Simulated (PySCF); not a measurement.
# C₂H₉NSi₂: core binding energies at several levels of theory, part 3 of 4

PySCF 2.14.0. Atoms count from 0.

## 7. Core holes by ΔSCF: HF, X2C

Job settings and geometry (Å):

```
{"job": {"kind": "xps", "xc": "HF"}, "charge": 0, "multiplicity": 1}
C     -2.361873    -0.562690     0.802626
N     -1.192281    -0.571768     0.331898
Si    -0.623130     0.380053    -1.033724
C      0.874144     1.343064    -0.457831
Si     2.063648     0.338698     0.610151
H     -3.198027     0.051742     0.400848
H     -2.623051    -1.194352     1.672670
H     -0.227290    -0.587770    -2.098982
H     -1.698816     1.285975    -1.567864
H      1.413483     1.718668    -1.343949
H      0.547207     2.225590     0.117863
H      1.489372     0.098883     1.965718
H      2.366003    -0.974543    -0.036743
H      3.352006     1.084454     0.771482
```

Method: delta-SCF UKS HF, pcX-2 on the ionised atom, pcseg-1 elsewhere, spin-free X2C.

Standard output:

```text
ground state, core basis on atom 0 (C), 154 functions
  cycle   1  E = -714.31505547  |g| = 4.43e-01
  cycle   2  E = -714.37759328  |g| = 2.22e-01
  cycle   3  E = -714.38847537  |g| = 7.59e-02
  cycle   4  E = -714.39042975  |g| = 1.68e-02
  cycle   5  E = -714.39054198  |g| = 5.33e-03
  cycle   6  E = -714.39056361  |g| = 2.47e-03
  cycle   7  E = -714.39056826  |g| = 7.83e-04
  cycle   8  E = -714.39056869  |g| = 1.49e-04
  E(ground) = -714.39056869 Eh
hole in C 1s of atom 0
  cycle   1  E = -703.08646326  |g| = 1.48e+00
  cycle   2  E = -703.38252997  |g| = 8.90e-01
  cycle   3  E = -703.63427293  |g| = 1.70e-01
  cycle   4  E = -703.64757657  |g| = 6.17e-02
  cycle   5  E = -703.65004962  |g| = 2.79e-02
  cycle   6  E = -703.65224121  |g| = 2.18e-02
  cycle   7  E = -703.65425475  |g| = 1.98e-02
  cycle   8  E = -703.65650132  |g| = 1.77e-02
  cycle   9  E = -703.66018173  |g| = 8.79e-03
  cycle  10  E = -703.66031629  |g| = 4.01e-03
  cycle  11  E = -703.66038809  |g| = 2.05e-03
  cycle  12  E = -703.66038997  |g| = 1.41e-03
  cycle  13  E = -703.66039972  |g| = 6.03e-04
  cycle  14  E = -703.66040145  |g| = 1.60e-04
  E(ion) = -703.66040145 Eh   <S^2> = 1.1276   hole on atom = 1.000   binding energy = 291.983 eV
ground state, core basis on atom 1 (N), 154 functions
  cycle   1  E = -714.40423070  |g| = 3.27e-02
  cycle   2  E = -714.40433139  |g| = 9.22e-03
  cycle   3  E = -714.40434443  |g| = 5.41e-03
  cycle   4  E = -714.40435050  |g| = 4.03e-04
  E(ground) = -714.40435050 Eh
hole in N 1s of atom 1
  cycle   1  E = -698.84819887  |g| = 1.84e+00
  cycle   2  E = -699.20813924  |g| = 1.13e+00
  cycle   3  E = -699.55593090  |g| = 1.38e-01
  cycle   4  E = -699.56365878  |g| = 3.48e-02
  cycle   5  E = -699.56464772  |g| = 1.92e-02
  cycle   6  E = -699.56551524  |g| = 1.09e-02
  cycle   7  E = -699.56595470  |g| = 6.90e-03
  cycle   8  E = -699.56617655  |g| = 3.41e-03
  cycle   9  E = -699.56624174  |g| = 1.04e-03
  cycle  10  E = -699.56624578  |g| = 3.07e-04
  E(ion) = -699.56624578 Eh   <S^2> = 0.8274   hole on atom = 1.000   binding energy = 403.765 eV
ground state, core basis on atom 2 (Si), 165 functions
  cycle   1  E = -714.46120908  |g| = 7.55e-02
  cycle   2  E = -714.46147745  |g| = 1.43e-02
  cycle   3  E = -714.46150534  |g| = 8.34e-03
  cycle   4  E = -714.46152023  |g| = 1.10e-03
  cycle   5  E = -714.46152071  |g| = 3.87e-04
  E(ground) = -714.46152071 Eh
hole in Si 1s of atom 2
  cycle   1  E = -645.51324178  |g| = 4.32e+00
  cycle   2  E = -646.44818960  |g| = 1.02e+00
  cycle   3  E = -646.56100436  |g| = 1.10e-01
  cycle   4  E = -646.56557783  |g| = 3.13e-02
  cycle   5  E = -646.56610982  |g| = 6.90e-03
  cycle   6  E = -646.56617236  |g| = 3.81e-03
  cycle   7  E = -646.56618979  |g| = 1.87e-03
  cycle   8  E = -646.56619760  |g| = 1.01e-03
  cycle   9  E = -646.56620051  |g| = 5.70e-04
  cycle  10  E = -646.56620178  |g| = 3.44e-04
  E(ion) = -646.56620178 Eh   <S^2> = 0.7548   hole on atom = 1.000   binding energy = 1847.526 eV
hole in Si 2p of atom 2
  cycle   1  E = -710.22647421  |g| = 1.21e+00
  cycle   2  E = -710.50767622  |g| = 4.20e-01
  cycle   3  E = -710.54837268  |g| = 4.64e-02
  cycle   4  E = -710.54954869  |g| = 1.97e-02
  cycle   5  E = -710.54982478  |g| = 7.16e-03
  cycle   6  E = -710.54989999  |g| = 4.43e-03
  cycle   7  E = -710.54993185  |g| = 2.01e-03
  cycle   8  E = -710.54994219  |g| = 1.08e-03
  cycle   9  E = -710.54994604  |g| = 6.74e-04
  cycle  10  E = -710.54994802  |g| = 5.18e-04
  cycle  11  E = -710.54994957  |g| = 4.35e-04
  E(ion) = -710.54994957 Eh   <S^2> = 0.7593   hole on atom = 1.002   binding energy = 106.439 eV
  2p3/2 = 106.234 eV   2p1/2 = 106.828 eV
ground state, core basis on atom 3 (C), 154 functions
  cycle   1  E = -714.39040930  |g| = 2.81e-02
  cycle   2  E = -714.39052477  |g| = 4.46e-03
  cycle   3  E = -714.39053178  |g| = 1.80e-03
  cycle   4  E = -714.39053284  |g| = 4.75e-04
  E(ground) = -714.39053284 Eh
hole in C 1s of atom 3
  cycle   1  E = -703.17735287  |g| = 1.50e+00
  cycle   2  E = -703.52568896  |g| = 8.08e-01
  cycle   3  E = -703.74657654  |g| = 1.04e-01
  cycle   4  E = -703.75127010  |g| = 2.00e-02
  cycle   5  E = -703.75183902  |g| = 1.19e-02
  cycle   6  E = -703.75212709  |g| = 5.93e-03
  cycle   7  E = -703.75219763  |g| = 2.23e-03
  cycle   8  E = -703.75220488  |g| = 8.65e-04
  cycle   9  E = -703.75220599  |g| = 3.78e-04
  E(ion) = -703.75220599 Eh   <S^2> = 0.7838   hole on atom = 1.000   binding energy = 289.484 eV
ground state, core basis on atom 4 (Si), 165 functions
  cycle   1  E = -714.45585445  |g| = 7.26e-02
  cycle   2  E = -714.45604867  |g| = 8.34e-03
  cycle   3  E = -714.45606222  |g| = 3.10e-03
  cycle   4  E = -714.45606501  |g| = 7.21e-04
  cycle   5  E = -714.45606527  |g| = 1.70e-04
  E(ground) = -714.45606527 Eh
hole in Si 1s of atom 4
  cycle   1  E = -645.52557066  |g| = 4.32e+00
  cycle   2  E = -646.47770527  |g| = 1.00e+00
  cycle   3  E = -646.57509296  |g| = 8.15e-02
  cycle   4  E = -646.57698919  |g| = 2.03e-02
  cycle   5  E = -646.57719402  |g| = 7.36e-03
  cycle   6  E = -646.57724435  |g| = 3.68e-03
  cycle   7  E = -646.57726402  |g| = 1.77e-03
  cycle   8  E = -646.57727260  |g| = 8.72e-04
  cycle   9  E = -646.57727462  |g| = 4.08e-04
  E(ion) = -646.57727462 Eh   <S^2> = 0.7549   hole on atom = 1.000   binding energy = 1847.076 eV
hole in Si 2p of atom 4
  cycle   1  E = -710.23774258  |g| = 1.20e+00
  cycle   2  E = -710.52907408  |g| = 3.94e-01
  cycle   3  E = -710.55746384  |g| = 3.10e-02
  cycle   4  E = -710.55805378  |g| = 1.58e-02
  cycle   5  E = -710.55822586  |g| = 7.13e-03
  cycle   6  E = -710.55830244  |g| = 3.94e-03
  cycle   7  E = -710.55833649  |g| = 1.67e-03
  cycle   8  E = -710.55834448  |g| = 6.77e-04
  cycle   9  E = -710.55834549  |g| = 2.85e-04
  E(ion) = -710.55834549 Eh   <S^2> = 0.7608   hole on atom = 1.002   binding energy = 106.062 eV
  2p3/2 = 105.867 eV   2p1/2 = 106.462 eV
```

Wall time 37 s (1 thread of Arm Neoverse V2, shared host); peak memory 0.57 GiB.

The holes in one table. −ε is the ground-state orbital energy:

```
       hole  stands for                  environment  ΔSCF (eV; 2p as the shell's mean)  −ε (eV)   ⟨S²⟩
  C1s on C0          C0                   C=N carbon                  291.98 (doubtful)    307.6  1.128
  N1s on N1          N1               imine nitrogen                             403.77    423.3  0.827
Si1s on Si2         Si2  silicon bonded to C, N, 2 H                            1847.53   1876.2  0.755
Si2p on Si2         Si2  silicon bonded to C, N, 2 H                             106.43    115.2  0.759
  C1s on C3          C3       sp3 CH2 bonded to 2 Si                             289.48    305.1  0.784
Si1s on Si4         Si4     silicon bonded to C, 3 H                            1847.08   1875.7  0.755
Si2p on Si4         Si4     silicon bonded to C, 3 H                             106.07    114.8  0.761
```

Doubtful: the ion did not converge, its hole moved, or its ⟨S²⟩ is well above 0.75.

With the spin-orbit splitting: Si2 2p3/2 106.23, 2p1/2 106.83 eV; Si4 2p3/2 105.87, 2p1/2 106.46 eV. The table gives each 2p level as the mean over the whole 2p shell (two parts 2p3/2, one part 2p1/2), which differs a little from the single hole in the log.

## 8. Core holes by ΔSCF: SCAN, X2C

Settings changed since step 7:

```diff
@@ -1,2 +1,2 @@
-{"job": {"kind": "xps", "xc": "HF"}, "charge": 0, "multiplicity": 1}
+{"job": {"kind": "xps", "basis": "pcX-1"}, "charge": 0, "multiplicity": 1}
 C     -2.361873    -0.562690     0.802626
```

Method: delta-SCF UKS SCAN, pcX-1 on the ionised atom, pcseg-1 elsewhere, spin-free X2C.

Standard output:

```text
ground state, core basis on atom 0 (C), 133 functions
  cycle   1  E = -716.30860126  |g| = 5.51e-01
  cycle   2  E = -716.12296578  |g| = 9.89e-01
  cycle   3  E = -716.37378899  |g| = 2.15e-01
  cycle   4  E = -716.38437522  |g| = 5.05e-02
  cycle   5  E = -716.38508279  |g| = 1.31e-02
  cycle   6  E = -716.38512480  |g| = 5.68e-03
  cycle   7  E = -716.38513320  |g| = 1.59e-03
  cycle   8  E = -716.38513574  |g| = 4.41e-04
  E(ground) = -716.45506753 Eh
hole in C 1s of atom 0
  cycle   1  E = -705.08219183  |g| = 1.49e+00
  cycle   2  E = -703.05115765  |g| = 2.12e+00
  cycle   3  E = -705.33476817  |g| = 7.13e-01
  cycle   4  E = -705.51784951  |g| = 5.44e-01
  cycle   5  E = -705.63684982  |g| = 1.85e-01
  cycle   6  E = -705.65109734  |g| = 4.43e-02
  cycle   7  E = -705.65220945  |g| = 1.86e-02
  cycle   8  E = -705.65248561  |g| = 7.62e-03
  cycle   9  E = -705.65257729  |g| = 4.30e-03
  cycle  10  E = -705.65263841  |g| = 2.92e-03
  cycle  11  E = -705.65266732  |g| = 1.46e-03
  cycle  12  E = -705.65267170  |g| = 9.18e-04
  cycle  13  E = -705.65267386  |g| = 2.69e-04
  E(ion) = -705.72085551 Eh   <S^2> = 0.8231   hole on atom = 1.000   binding energy = 292.093 eV
ground state, core basis on atom 1 (N), 133 functions
  cycle   1  E = -716.38536909  |g| = 6.86e-02
  cycle   2  E = -716.38076433  |g| = 1.56e-01
  cycle   3  E = -716.38631366  |g| = 1.21e-02
  cycle   4  E = -716.38634781  |g| = 4.78e-03
  cycle   5  E = -716.38635376  |g| = 1.13e-03
  cycle   6  E = -716.38635489  |g| = 2.50e-04
  E(ground) = -716.45517162 Eh
hole in N 1s of atom 1
  cycle   1  E = -700.81278551  |g| = 1.86e+00
  cycle   2  E = -698.54405126  |g| = 2.36e+00
  cycle   3  E = -701.19754369  |g| = 6.97e-01
  cycle   4  E = -701.46383043  |g| = 3.76e-01
  cycle   5  E = -701.50692197  |g| = 1.85e-01
  cycle   6  E = -701.52302203  |g| = 2.93e-02
  cycle   7  E = -701.52359127  |g| = 9.04e-03
  cycle   8  E = -701.52364023  |g| = 4.76e-03
  cycle   9  E = -701.52365830  |g| = 2.12e-03
  cycle  10  E = -701.52366283  |g| = 8.35e-04
  cycle  11  E = -701.52366397  |g| = 2.71e-04
  E(ion) = -701.59174457 Eh   <S^2> = 0.7834   hole on atom = 1.000   binding energy = 404.454 eV
ground state, core basis on atom 2 (Si), 145 functions
  cycle   1  E = -716.48403918  |g| = 1.85e-01
  cycle   2  E = -716.48255746  |g| = 9.34e-02
  cycle   3  E = -716.47983186  |g| = 1.40e-01
  cycle   4  E = -716.48447318  |g| = 1.01e-02
  cycle   5  E = -716.48449111  |g| = 3.29e-03
  cycle   6  E = -716.48449395  |g| = 3.35e-04
  E(ground) = -716.51243376 Eh
hole in Si 1s of atom 2
  cycle   1  E = -647.55151659  |g| = 4.35e+00
  cycle   2  E = -647.55167459  |g| = 2.16e+00
  cycle   3  E = -648.13551273  |g| = 8.67e-01
  cycle   4  E = -648.53722368  |g| = 3.59e-01
  cycle   5  E = -648.58460096  |g| = 2.33e-01
  cycle   6  E = -648.60955938  |g| = 5.84e-02
  cycle   7  E = -648.61103538  |g| = 1.89e-02
  cycle   8  E = -648.61124123  |g| = 5.08e-03
  cycle   9  E = -648.61125110  |g| = 2.93e-03
  cycle  10  E = -648.61125633  |g| = 4.84e-04
  E(ion) = -648.64734121 Eh   <S^2> = 0.7523   hole on atom = 1.000   binding energy = 1846.703 eV
hole in Si 2p of atom 2
  cycle   1  E = -712.20828096  |g| = 1.23e+00
  cycle   2  E = -711.98891157  |g| = 1.16e+00
  cycle   3  E = -712.46378725  |g| = 3.32e-01
  cycle   4  E = -712.52462168  |g| = 1.34e-01
  cycle   5  E = -712.53025910  |g| = 8.80e-02
  cycle   6  E = -712.53378759  |g| = 2.27e-02
  cycle   7  E = -712.53406330  |g| = 3.35e-03
  cycle   8  E = -712.53406846  |g| = 1.74e-03
  cycle   9  E = -712.53407031  |g| = 6.07e-04
  cycle  10  E = -712.53406990  |g| = 1.64e-04
  E(ion) = -712.57294989 Eh   <S^2> = 0.7518   hole on atom = 1.002   binding energy = 107.199 eV
  2p3/2 = 106.963 eV   2p1/2 = 107.584 eV
ground state, core basis on atom 3 (C), 133 functions
  cycle   1  E = -716.38402230  |g| = 4.58e-02
  cycle   2  E = -716.38373390  |g| = 5.41e-02
  cycle   3  E = -716.38452027  |g| = 1.07e-02
  cycle   4  E = -716.38454088  |g| = 6.31e-03
  cycle   5  E = -716.38454713  |g| = 2.32e-03
  cycle   6  E = -716.38454918  |g| = 3.45e-04
  E(ground) = -716.45469871 Eh
hole in C 1s of atom 3
  cycle   1  E = -705.15096676  |g| = 1.51e+00
  cycle   2  E = -704.42954706  |g| = 1.81e+00
  cycle   3  E = -705.68036197  |g| = 3.47e-01
  cycle   4  E = -705.72468786  |g| = 1.29e-01
  cycle   5  E = -705.73003485  |g| = 8.79e-02
  cycle   6  E = -705.73362592  |g| = 2.55e-02
  cycle   7  E = -705.73394019  |g| = 4.10e-03
  cycle   8  E = -705.73395015  |g| = 1.43e-03
  cycle   9  E = -705.73395209  |g| = 5.43e-04
  cycle  10  E = -705.73395320  |g| = 1.72e-04
  E(ion) = -705.80228752 Eh   <S^2> = 0.7672   hole on atom = 1.000   binding energy = 289.867 eV
ground state, core basis on atom 4 (Si), 145 functions
  cycle   1  E = -716.48251277  |g| = 1.84e-01
  cycle   2  E = -716.48215783  |g| = 5.73e-02
  cycle   3  E = -716.48175273  |g| = 6.45e-02
  cycle   4  E = -716.48289612  |g| = 1.28e-02
  cycle   5  E = -716.48291911  |g| = 7.58e-03
  cycle   6  E = -716.48293273  |g| = 3.29e-04
  E(ground) = -716.51097847 Eh
hole in Si 1s of atom 4
  cycle   1  E = -647.56661447  |g| = 4.35e+00
  cycle   2  E = -647.04571404  |g| = 2.27e+00
  cycle   3  E = -645.22622079  |g| = 1.68e+00
  cycle   4  E = -647.72030695  |g| = 1.06e+00
  cycle   5  E = -648.57605908  |g| = 3.08e-01
  cycle   6  E = -648.53391977  |g| = 4.22e-01
  cycle   7  E = -648.62232487  |g| = 4.57e-02
  cycle   8  E = -648.62348308  |g| = 1.18e-02
  cycle   9  E = -648.62355596  |g| = 5.20e-03
  cycle  10  E = -648.62357346  |g| = 1.70e-03
  cycle  11  E = -648.62357501  |g| = 3.94e-04
  E(ion) = -648.66024717 Eh   <S^2> = 0.7523   hole on atom = 1.000   binding energy = 1846.312 eV
hole in Si 2p of atom 4
  cycle   1  E = -712.22296134  |g| = 1.22e+00
  cycle   2  E = -712.00309686  |g| = 1.11e+00
  cycle   3  E = -712.49651867  |g| = 2.65e-01
  cycle   4  E = -712.53678478  |g| = 1.26e-01
  cycle   5  E = -712.54007585  |g| = 9.47e-02
  cycle   6  E = -712.54437686  |g| = 1.85e-02
  cycle   7  E = -712.54455347  |g| = 5.46e-03
  cycle   8  E = -712.54457121  |g| = 1.56e-03
  cycle   9  E = -712.54457269  |g| = 6.71e-04
  cycle  10  E = -712.54457387  |g| = 1.85e-04
  E(ion) = -712.58469620 Eh   <S^2> = 0.7521   hole on atom = 1.002   binding energy = 106.840 eV
  2p3/2 = 106.638 eV   2p1/2 = 107.258 eV
```

Run time: 41 s. Hardware: 1 thread of Arm Neoverse V2, shared host; peak memory 0.57 GiB.

The holes in one table. −ε is the ground-state orbital energy:

```
       hole  stands for                  environment  ΔSCF (eV; 2p as the shell's mean)  −ε (eV)   ⟨S²⟩
  C1s on C0          C0                   C=N carbon                             292.09    275.2  0.823
  N1s on N1          N1               imine nitrogen                             404.45    385.6  0.783
Si1s on Si2         Si2  silicon bonded to C, N, 2 H                            1846.70   1793.6  0.752
Si2p on Si2         Si2  silicon bonded to C, N, 2 H                             107.17     96.4  0.752
  C1s on C3          C3       sp3 CH2 bonded to 2 Si                             289.87    273.3  0.767
Si1s on Si4         Si4     silicon bonded to C, 3 H                            1846.31   1793.1  0.752
Si2p on Si4         Si4     silicon bonded to C, 3 H                             106.84     96.0  0.752
```

With the spin-orbit splitting: Si2 2p3/2 106.96, 2p1/2 107.58 eV; Si4 2p3/2 106.64, 2p1/2 107.26 eV. The table gives each 2p level as the mean over the whole 2p shell (two parts 2p3/2, one part 2p1/2), which differs a little from the single hole in the log.

(Part 3 of 4 ends here.)
